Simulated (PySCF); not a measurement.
# C3H6BNSi: NMR shifts at several levels of theory, part 2 of 2

PySCF 2.14.0. Atoms count from 0.

## 8. NMR shieldings: PBE0/aug-cc-pVDZ

What the job is given:

```
{"job": {"kind": "nmr", "xc": "PBE0", "basis": "aug-cc-pVDZ", "pop": true}, "charge": 0, "multiplicity": 1}
C     -0.295388    -1.731840    -3.015826
C     -0.315344    -0.806604    -2.031181
B     -0.924331    -1.187537    -0.655347
N     -1.912135     2.874352    -2.076110
C     -1.026588     2.131122    -2.169952
Si     0.372346     0.908035    -2.317729
H      0.114132    -1.539626    -4.016525
H     -0.698853    -2.738908    -2.849772
H     -1.373132    -2.299798    -0.493677
H     -0.953212    -0.398687     0.260830
H      1.367527     1.296233    -1.279989
H      0.944707     1.069325    -3.684656
```

Level: GIAO PBE0/aug-cc-pVDZ NMR shielding, non-relativistic, gas phase.

Output:

```text
coarse grid: 10752 points
cycle   1  E = -486.5516658352  dE =  3.770e-01  |g| = 4.010e-01  |ddm| = 1.135e+01
cycle   2  E = -486.4471152407  dE =  1.046e-01  |g| = 7.819e-01  |ddm| = 2.527e+00
cycle   3  E = -486.5931370512  dE = -1.460e-01  |g| = 1.364e-01  |ddm| = 1.216e+00
cycle   4  E = -486.5969803035  dE = -3.843e-03  |g| = 5.155e-02  |ddm| = 3.231e-01
cycle   5  E = -486.5975443304  dE = -5.640e-04  |g| = 2.042e-02  |ddm| = 1.187e-01
cycle   6  E = -486.5976563467  dE = -1.120e-04  |g| = 3.104e-03  |ddm| = 4.757e-02
cycle   7  E = -486.5976594123  dE = -3.066e-06  |g| = 9.444e-04  |ddm| = 1.073e-02
final grid: 99984 points
cycle   8  E = -486.6141284049  dE = -1.712e-05  |g| = 6.261e-03  |ddm| = 1.622e-01
cycle   9  E = -486.6141232532  dE =  5.152e-06  |g| = 7.679e-03  |ddm| = 4.581e-02
cycle  10  E = -486.6141395716  dE = -1.632e-05  |g| = 1.546e-03  |ddm| = 2.186e-02
cycle  11  E = -486.6141401116  dE = -5.400e-07  |g| = 4.216e-04  |ddm| = 2.630e-03
cycle  12  E = -486.6141401520  dE = -4.040e-08  |g| = 8.097e-05  |ddm| = 9.174e-04
cycle  13  E = -486.6141401534  dE = -1.405e-09  |g| = 4.463e-05  |ddm| = 2.597e-04
cycle  14  E = -486.6141401539  dE = -5.132e-10  |g| = 1.151e-05  |ddm| = 9.725e-05
converged SCF energy = -486.6141401539

GIAO shielding tensors (ppm)
atom      isotropic    diamagn.    paramagn.     s11        s22        s33       span
  0 C       25.607     207.782    -182.175    -85.663      8.084    154.400    240.063
  1 C       51.286     221.369    -170.082    -51.843      1.309    204.393    256.236
  2 B       36.627     224.690    -188.063    -15.826      0.912    124.794    140.620
  3 N      -63.271     314.669    -377.940   -248.440   -239.089    297.714    546.154
  4 C       75.352     262.185    -186.833    -32.030    -29.659    287.744    319.774
  5 Si     476.778     897.152    -420.374    426.518    488.650    515.167     88.649
  6 H       23.528      34.606     -11.079     19.143     23.575     27.865      8.722
  7 H       23.686      33.003      -9.316     20.496     24.144     26.420      5.924
  8 H       24.054      27.042      -2.987     18.921     26.150     27.092      8.171
  9 H       24.010      34.319     -10.309     18.336     26.117     27.577      9.241
 10 H       26.444      31.640      -5.196     23.834     24.702     30.797      6.963
 11 H       26.661      24.637       2.024     23.869     25.292     30.824      6.955
```

It took 33 s on 1 thread of Arm Neoverse V1, shared host; peak memory 0.91 GiB.

Key values: δ C0 169.5, C1 143.8, C4 119.8, B2 73.5, H6 7.87, H7 7.71 ppm.

## 9. Shielding tensors: PBE0/IGLO-III

The job, as its differences from that of step 8:

```diff
@@ -1,2 +1,2 @@
-{"job": {"kind": "nmr", "xc": "PBE0", "basis": "aug-cc-pVDZ", "pop": true}, "charge": 0, "multiplicity": 1}
+{"job": {"kind": "nmr", "xc": "PBE0", "basis": "IGLO-III", "pop": true}, "charge": 0, "multiplicity": 1}
 C     -0.295388    -1.731840    -3.015826
```

Method: GIAO PBE0/IGLO-III NMR shielding, non-relativistic, gas phase.

Output:

```text
coarse grid: 10752 points
cycle   1  E = -486.6280918056  dE =  3.211e-01  |g| = 4.445e-01  |ddm| = 2.478e+00
cycle   2  E = -486.5205954720  dE =  1.075e-01  |g| = 8.149e-01  |ddm| = 6.696e-01
cycle   3  E = -486.6704530028  dE = -1.499e-01  |g| = 1.733e-01  |ddm| = 4.057e-01
cycle   4  E = -486.6759759203  dE = -5.523e-03  |g| = 6.308e-02  |ddm| = 9.782e-02
cycle   5  E = -486.6767791599  dE = -8.032e-04  |g| = 2.520e-02  |ddm| = 3.964e-02
cycle   6  E = -486.6769338768  dE = -1.547e-04  |g| = 4.107e-03  |ddm| = 1.400e-02
cycle   7  E = -486.6769385343  dE = -4.658e-06  |g| = 1.375e-03  |ddm| = 3.204e-03
final grid: 99984 points
cycle   8  E = -486.6801747423  dE = -6.475e-05  |g| = 6.981e-03  |ddm| = 4.070e-02
cycle   9  E = -486.6801667213  dE =  8.021e-06  |g| = 8.833e-03  |ddm| = 8.912e-03
cycle  10  E = -486.6801857759  dE = -1.905e-05  |g| = 2.290e-03  |ddm| = 5.048e-03
cycle  11  E = -486.6801868723  dE = -1.096e-06  |g| = 6.467e-04  |ddm| = 1.110e-03
cycle  12  E = -486.6801869574  dE = -8.508e-08  |g| = 1.783e-04  |ddm| = 3.293e-04
cycle  13  E = -486.6801869648  dE = -7.383e-09  |g| = 7.831e-05  |ddm| = 1.339e-04
cycle  14  E = -486.6801869663  dE = -1.501e-09  |g| = 1.287e-05  |ddm| = 4.117e-05
cycle  15  E = -486.6801869663  dE = -4.025e-11  |g| = 2.200e-06  |ddm| = 1.014e-05
converged SCF energy = -486.6801869663

GIAO shielding tensors (ppm)
atom      isotropic    diamagn.    paramagn.     s11        s22        s33       span
  0 C        0.642     252.267    -251.625   -121.105    -15.902    138.933    260.038
  1 C       28.746     254.257    -225.511    -84.553    -23.971    194.761    279.314
  2 B       21.323     196.860    -175.537    -35.960    -15.769    115.697    151.657
  3 N     -103.553     339.723    -443.276   -306.475   -296.191    292.007    598.482
  4 C       56.154     250.323    -194.170    -60.941    -58.372    287.774    348.716
  5 Si     412.099     894.953    -482.854    356.782    424.520    454.995     98.213
  6 H       23.598      27.462      -3.864     19.260     23.624     27.910      8.650
  7 H       23.757      29.265      -5.508     20.566     24.087     26.617      6.052
  8 H       24.243      31.892      -7.649     19.047     26.576     27.107      8.060
  9 H       24.188      33.345      -9.157     18.506     26.219     27.839      9.333
 10 H       26.407      30.672      -4.265     23.952     24.762     30.505      6.553
 11 H       26.624      27.503      -0.879     23.941     25.353     30.577      6.636
```

It took 55 s on 1 thread of Arm Neoverse V1, shared host; peak memory 1.1 GiB.

This run: δ C0 183.1, C1 155.0, C4 127.6, B2 78.6, H6 7.78, H7 7.62 ppm.

## 10. Nuclear shieldings: PBE0/pcSseg-0

The job, as its differences from that of step 9:

```diff
@@ -1,2 +1,2 @@
-{"job": {"kind": "nmr", "xc": "PBE0", "basis": "IGLO-III", "pop": true}, "charge": 0, "multiplicity": 1}
+{"job": {"kind": "nmr", "xc": "PBE0", "basis": "pcSseg-0", "pop": true}, "charge": 0, "multiplicity": 1}
 C     -0.295388    -1.731840    -3.015826
```

Level: GIAO PBE0/pcSseg-0 NMR shielding, non-relativistic, gas phase.

Output:

```text
coarse grid: 10752 points
cycle   1  E = -485.7568955461  dE =  3.078e-01  |g| = 3.669e-01  |ddm| = 3.725e+00
cycle   2  E = -485.6663202384  dE =  9.058e-02  |g| = 7.425e-01  |ddm| = 1.231e+00
cycle   3  E = -485.7938796341  dE = -1.276e-01  |g| = 1.090e-01  |ddm| = 7.185e-01
cycle   4  E = -485.7960752352  dE = -2.196e-03  |g| = 5.160e-02  |ddm| = 1.493e-01
cycle   5  E = -485.7966742664  dE = -5.990e-04  |g| = 1.569e-02  |ddm| = 6.358e-02
cycle   6  E = -485.7967410909  dE = -6.682e-05  |g| = 2.628e-03  |ddm| = 1.953e-02
cycle   7  E = -485.7967432474  dE = -2.157e-06  |g| = 6.628e-04  |ddm| = 4.444e-03
final grid: 99984 points
cycle   8  E = -485.8161117201  dE = -1.110e-05  |g| = 4.023e-03  |ddm| = 1.760e-02
cycle   9  E = -485.8161108013  dE =  9.188e-07  |g| = 4.435e-03  |ddm| = 1.059e-02
cycle  10  E = -485.8161162924  dE = -5.491e-06  |g| = 5.640e-04  |ddm| = 5.609e-03
cycle  11  E = -485.8161163596  dE = -6.726e-08  |g| = 2.844e-04  |ddm| = 7.747e-04
cycle  12  E = -485.8161163765  dE = -1.686e-08  |g| = 6.912e-05  |ddm| = 2.701e-04
cycle  13  E = -485.8161163773  dE = -8.185e-10  |g| = 3.855e-05  |ddm| = 1.065e-04
cycle  14  E = -485.8161163777  dE = -3.836e-10  |g| = 3.396e-06  |ddm| = 3.723e-05
converged SCF energy = -485.8161163777

GIAO shielding tensors (ppm)
atom      isotropic    diamagn.    paramagn.     s11        s22        s33       span
  0 C        5.049     254.569    -249.519   -116.664    -13.463    145.274    261.937
  1 C       42.915     267.857    -224.941    -73.589     -2.258    204.594    278.183
  2 B       24.357     193.548    -169.191    -35.283    -11.941    120.296    155.579
  3 N     -113.501     324.802    -438.304   -322.066   -314.531    296.093    618.159
  4 C       57.387     282.815    -225.428    -59.543    -58.209    289.914    349.457
  5 Si     444.292     877.990    -433.698    392.176    445.944    494.756    102.580
  6 H       24.775      28.483      -3.708     20.546     25.078     28.701      8.154
  7 H       24.913      29.086      -4.173     21.932     25.556     27.250      5.318
  8 H       24.547      31.687      -7.140     19.539     26.397     27.706      8.167
  9 H       24.453      30.270      -5.817     18.802     26.668     27.889      9.086
 10 H       27.353      26.732       0.622     24.063     25.823     32.174      8.112
 11 H       27.654      28.405      -0.751     24.033     26.450     32.478      8.445
```

Wall time 6.3 s (1 thread of Arm Neoverse V1, shared host); peak memory 0.45 GiB.

Key values: δ C0 188.5, C1 150.6, C4 136.1, B2 80.5, H9 8.38, H8 8.28 ppm.

## 11. NMR shieldings: PBE0/pcSseg-2

The job, as its differences from that of step 10:

```diff
@@ -1,2 +1,2 @@
-{"job": {"kind": "nmr", "xc": "PBE0", "basis": "pcSseg-0", "pop": true}, "charge": 0, "multiplicity": 1}
+{"job": {"kind": "nmr", "xc": "PBE0", "basis": "pcSseg-2", "pop": true}, "charge": 0, "multiplicity": 1}
 C     -0.295388    -1.731840    -3.015826
```

Level: GIAO PBE0/pcSseg-2 NMR shielding, non-relativistic, gas phase.

Output:

```text
coarse grid: 10752 points
cycle   1  E = -486.6205287943  dE =  3.278e-01  |g| = 4.391e-01  |ddm| = 2.475e+00
cycle   2  E = -486.5147413735  dE =  1.058e-01  |g| = 8.072e-01  |ddm| = 7.585e-01
cycle   3  E = -486.6639161758  dE = -1.492e-01  |g| = 1.688e-01  |ddm| = 4.820e-01
cycle   4  E = -486.6694337919  dE = -5.518e-03  |g| = 5.821e-02  |ddm| = 1.116e-01
cycle   5  E = -486.6701139080  dE = -6.801e-04  |g| = 2.424e-02  |ddm| = 4.374e-02
cycle   6  E = -486.6702599771  dE = -1.461e-04  |g| = 3.770e-03  |ddm| = 1.660e-02
cycle   7  E = -486.6702640814  dE = -4.104e-06  |g| = 1.216e-03  |ddm| = 3.891e-03
final grid: 99984 points
cycle   8  E = -486.6812943259  dE = -6.179e-05  |g| = 6.444e-03  |ddm| = 3.514e-02
cycle   9  E = -486.6812878469  dE =  6.479e-06  |g| = 8.151e-03  |ddm| = 1.002e-02
cycle  10  E = -486.6813047809  dE = -1.693e-05  |g| = 1.925e-03  |ddm| = 5.829e-03
cycle  11  E = -486.6813055543  dE = -7.735e-07  |g| = 6.043e-04  |ddm| = 1.135e-03
cycle  12  E = -486.6813056292  dE = -7.488e-08  |g| = 1.470e-04  |ddm| = 3.732e-04
cycle  13  E = -486.6813056340  dE = -4.785e-09  |g| = 7.043e-05  |ddm| = 1.502e-04
cycle  14  E = -486.6813056352  dE = -1.216e-09  |g| = 1.359e-05  |ddm| = 4.668e-05
cycle  15  E = -486.6813056353  dE = -4.331e-11  |g| = 2.139e-06  |ddm| = 1.064e-05
converged SCF energy = -486.6813056353

GIAO shielding tensors (ppm)
atom      isotropic    diamagn.    paramagn.     s11        s22        s33       span
  0 C       -0.773     250.304    -251.078   -123.760    -17.459    138.898    262.658
  1 C       28.367     259.178    -230.811    -85.681    -24.734    195.517    281.198
  2 B       20.765     195.718    -174.954    -36.733    -16.559    115.586    152.320
  3 N     -107.560     331.745    -439.305   -312.346   -302.145    291.810    604.156
  4 C       55.464     264.943    -209.479    -62.083    -59.407    287.882    349.965
  5 Si     407.107     878.230    -471.123    351.988    418.642    450.691     98.703
  6 H       23.473      27.491      -4.018     18.978     23.492     27.949      8.970
  7 H       23.634      28.963      -5.329     20.368     23.912     26.621      6.253
  8 H       24.208      31.416      -7.207     18.915     26.723     26.987      8.072
  9 H       24.146      33.223      -9.077     18.364     26.131     27.944      9.580
 10 H       26.443      30.502      -4.059     24.004     24.791     30.535      6.531
 11 H       26.666      27.233      -0.567     23.999     25.374     30.625      6.626
```

Run time: 65 s. Hardware: 1 thread of Arm Neoverse V1, shared host; peak memory 1.1 GiB.

Key values: δ C0 184.9, C1 155.8, C4 128.7, B2 78.3, H6 7.77, H7 7.61 ppm.

## 12. Side by side: NMR shifts

Shifts (ppm) of some atoms, chosen among heavy atoms and hydrogens apart, with basis size and wall time:

| run | C0 | C1 | C4 | H9 | H8 | N3 | Si5 | functions | time |
| --- | --- | --- | --- | --- | --- | --- | --- | --- | --- |
| PBE0/6-31G* | 167.2 | 135.4 | 111.6 | 7.47 | 7.32 | 322.7 | -43.8 | 100 | 11 s |
| PBE0/6-311+G(2d,p) | 177.3 | 149.4 | 123.6 | 7.25 | 7.20 | 354.5 | -64.9 | 206 | 34 s |
| PBE0/def2-SVP | 171.5 | 140.9 | 115.8 | 7.29 | 7.23 | 342.0 | -73.4 | 118 | 13 s |
| PBE0/def2-TZVP | 179.4 | 150.9 | 124.5 | 7.27 | 7.23 | 363.2 | -66.4 | 228 | 42 s |
| PBE0/cc-pVDZ | 171.4 | 143.0 | 116.0 | 7.35 | 7.30 | 342.9 | -62.4 | 118 | 14 s |
| PBE0/cc-pVTZ | 178.3 | 149.6 | 122.7 | 7.14 | 7.10 | 363.3 | -59.5 | 268 | 66 s |
| PBE0/aug-cc-pVDZ | 169.5 | 143.8 | 119.8 | 7.38 | 7.34 | 333.1 | -60.1 | 196 | 33 s |
| PBE0/IGLO-III | 183.1 | 155.0 | 127.6 | 7.19 | 7.13 | 364.1 | -66.8 | 279 | 55 s |
| PBE0/pcSseg-0 | 188.5 | 150.6 | 136.1 | 8.38 | 8.28 | 379.5 | -95.8 | 70 | 6.3 s |
| PBE0/pcSseg-2 | 184.9 | 155.8 | 128.7 | 7.10 | 7.04 | 369.2 | -65.8 | 307 | 65 s |

## 13. What came out

The summary covers parts 1 to 2.

| quantity | value |
| --- | --- |
| ¹³C shifts against TMS (PBE0/6-31G*) | 167.2, 135.4, 111.6 ppm |
| ¹H shifts against TMS (PBE0/6-31G*) | 7.58, 7.47, 7.42, 7.32, 4.97, 4.76 ppm |
| ¹¹B shifts against BF3·OEt2 (PBE0/6-31G*) | 70.5 ppm |
| ¹⁵N shifts against NH3 (PBE0/6-31G*) | 322.7 ppm |
| ²⁹Si shifts against TMS (PBE0/6-31G*) | -43.8 ppm |
| range of the shift of N3 | 322.7 to 379.5 ppm |

Single values in the summary come from the first sound run of each kind (PBE0/6-31G*), which need not be the best level. The structure rearranged or came apart on optimisation; the results belong to the end geometry, not to the formula as drawn. Shifts at one fixed geometry are not the observed spectrum, which averages over the motion. At PBE0/6-31G*: The largest span, 544 ppm, is at N3, where the paramagnetic term is -399 ppm. In ppm, N3 moves most: its shift spreads over 56.8 ppm, from 322.7 (PBE0/6-31G*) to 379.5 (PBE0/pcSseg-0).
